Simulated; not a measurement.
This script for energies of removing a hydrogen of CH5FOSn, SMILES O[CH](F)[SnH3] with the program through its Python package holds a mistake.

Script `run_bde.py`:
```python
"""Cost of removing each kind of hydrogen from CH5FOSn, fragments frozen."""

import dft as az
from ase import Atoms

BASIS_SET = "def2-TZVP"
LEVEL = "MP2"


def energy(molecule, charge=0, unpaired=0):
    calc = molecule.calculation().basis(gaussian=BASIS_SET).correlation(LEVEL)
    if charge:
        calc = calc.charge(charge)
    if unpaired:
        calc = calc.spin("collinear", total=unpaired)
    report = calc.run(cores=2).report
    if report["published_state_doubts"]:
        print("  doubts:", report["published_state_doubts"])
    return report["free_energy_ev"]

def without(molecule, index):
    rest = az.Crystal.molecule()
    for i, site in enumerate(molecule.cartesian_sites):
        if i != index:
            rest = rest.atom(site.symbol, site.position_ang)
    return rest


def main() -> None:
    atoms = Atoms(["O", "C", "F", "Sn", "H", "H", "H", "H", "H"], positions=[
        [1.471, 0.6734, -0.8995],
        [0.4728, 0.8711, 0.1064],
        [-0.4153, 1.9174, -0.2098],
        [-0.5726, -0.9295, 0.3596],
        [0.9101, 0.554, -1.7625],
        [1.0008, 1.1194, 1.0562],
        [-1.4544, -1.3158, -1.1246],
        [0.4847, -2.2286, 0.7637],
        [-1.8085, -0.7077, 1.6934],
    ])
    mol = az.Crystal.molecule_from_ase(atoms)

    whole = energy(mol, 0)
    hydrogen = energy(az.Crystal.molecule().atom("H", (0, 0, 0)), 0, 1)
    print(f"E(molecule) = {whole:.5f} eV, E(H) = {hydrogen:.5f} eV")
    for index in [4, 5, 8]:
        radical = energy(without(mol, index), 0, 1)
        print(f"H{index}: homolysis {96.485332 * (radical + hydrogen - whole):.1f} kJ/mol")
        anion = energy(without(mol, index), -1)
        print(f"H{index}: loss of a proton {96.485332 * (anion - whole):.1f} kJ/mol")


if __name__ == "__main__":
    main()
```

```console
$ python run_bde.py
Traceback (most recent call last):
  File "run_bde.py", line 54, in <module>
    main()
    ~~~~^^
  File "run_bde.py", line 43, in main
    whole = energy(mol, 0)
  File "run_bde.py", line 16, in energy
    report = calc.run(cores=2).report
             ~~~~~~~~^^^^^^^^^
TypeError: Calculation.run() got an unexpected keyword argument 'cores'
```

What is wrong, and how is it mended?

The fault: run() has no such keyword. The change:

```diff
--- before
+++ after
@@ -15,3 +15,3 @@
         calc = calc.spin("collinear", total=unpaired)
-    report = calc.run(cores=2).report
+    report = calc.run().report
     if report["published_state_doubts"]:
```

After the fix:

`python run_bde.py` gives:
```text
E(molecule) = -11685.58770 eV, E(H) = -13.60052 eV
H4: homolysis 437.6 kJ/mol
H4: loss of a proton 1509.2 kJ/mol
H5: homolysis 427.9 kJ/mol
H5: loss of a proton 1675.8 kJ/mol
H8: homolysis 298.5 kJ/mol
H8: loss of a proton 1498.3 kJ/mol
```

Caveats:
- Total energies depend on the basis set; only differences at equal settings carry meaning.
- The geometry is a force-field or estimated start, not a minimum of this method, and the basis set is short of its limit. All parts are taken at fixed geometry, without zero-point energy.
- def2 sets replace the cores of elements past krypton by effective core potentials.
- The spin-orbit lowering of heavy atoms is left out.
- Anions want diffuse functions, which this basis lacks.
- Timing: 57 s on 1 thread of Arm Neoverse V1, with other jobs on the host, peak memory 0.5 GiB.

(Lines on the test bed's own set-up are left out of the output.)
